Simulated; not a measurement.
# Eu2O3: the cost of one run

Method: DFT PBE+U (U_eff = 6 eV on Eu 4f), scalar-relativistic, plane waves, PAW.

These runs use a low cutoff (300 eV) and a coarse mesh on purpose, to show what cheap settings give: their numbers aren't properties of the material.

### Step 1. The structure to begin with

It takes space group P-3m1 (No. 164, trigonal). The conventional cell has a = 3.788 Å, b = 3.788 Å, c = 5.821 Å, α = 90.00°, β = 90.00°, γ = 120.00°. Around Eu (site symmetry 3m) lie 7 O at 2.27 to 2.60 Å. O (site symmetry -3m) is surrounded by 6 Eu at 2.60 Å. O (site symmetry 3m) has 4 Eu at 2.27 to 2.38 Å as nearest neighbours.

As a file:

```cif
data_structure
_symmetry_space_group_name_H-M 'P-3m1'
_symmetry_Int_Tables_number 164
_cell_length_a 3.7883
_cell_length_b 3.7883
_cell_length_c 5.8208
_cell_angle_alpha 90.000
_cell_angle_beta 90.000
_cell_angle_gamma 120.000
_cell_volume 72.34
loop_
_atom_site_label
_atom_site_type_symbol
_atom_site_symmetry_multiplicity
_atom_site_Wyckoff_symbol
_atom_site_fract_x
_atom_site_fract_y
_atom_site_fract_z
_atom_site_occupancy
Eu1 Eu 2 d 0.66667 0.33333 0.75756 1
O1 O 1 a 0.00000 0.00000 0.00000 1
O2 O 2 d 0.66667 0.33333 0.34890 1
```

The moments start at Eu 6.00 μB.

### Step 2. First run, at the start cell

File input.yaml:

```yaml
crystal:
  lattice:
    - [3.7882997899, 0.0, 0.0]
    - [-1.8941498949, 3.2807638552, 0.0]
    - [0.0, 0.0, 5.82083711]
  atoms:
    - { symbol: Eu, position: [0.66666667, 0.33333333, 0.75755591], spin: 6.0 }
    - { symbol: Eu, position: [0.33333333, 0.66666667, 0.24244409], spin: 6.0 }
    - { symbol: O, position: [0.0, 0.0, 0.0] }
    - { symbol: O, position: [0.66666667, 0.33333333, 0.34889643] }
    - { symbol: O, position: [0.33333333, 0.66666667, 0.65110357] }
basis:
  ecutwfc: 300
  ecutrho_ratio: 4
kpoints:
  mp_grid: { grid: [4, 4, 3] }
hamiltonian:
  xc: pbe
  hubbard: { sites: [{ species: Eu, l: f, u_eff: 6.0 }] }
scf:
  occupations: { method: gaussian, width: 0.05 }
output:
  forces: true
  stress: true
  eigenvalues: true
  populations: true
  hubbard: { sites: [{ species: Eu, l: f }] }
magnetization:
  spin_polarized: true
```

On the command line:

```console
dft run input.yaml --threads 2 --pin off --max-ram 5120MiB --backend cpu --events-out ev --progress --plain --runs-dir out
```

Q: Estimate wall time and peak memory on 2 threads of AMD EPYC 7R43 (Zen 3), shared host.

About 18 s, with a peak of 0.42 GiB.
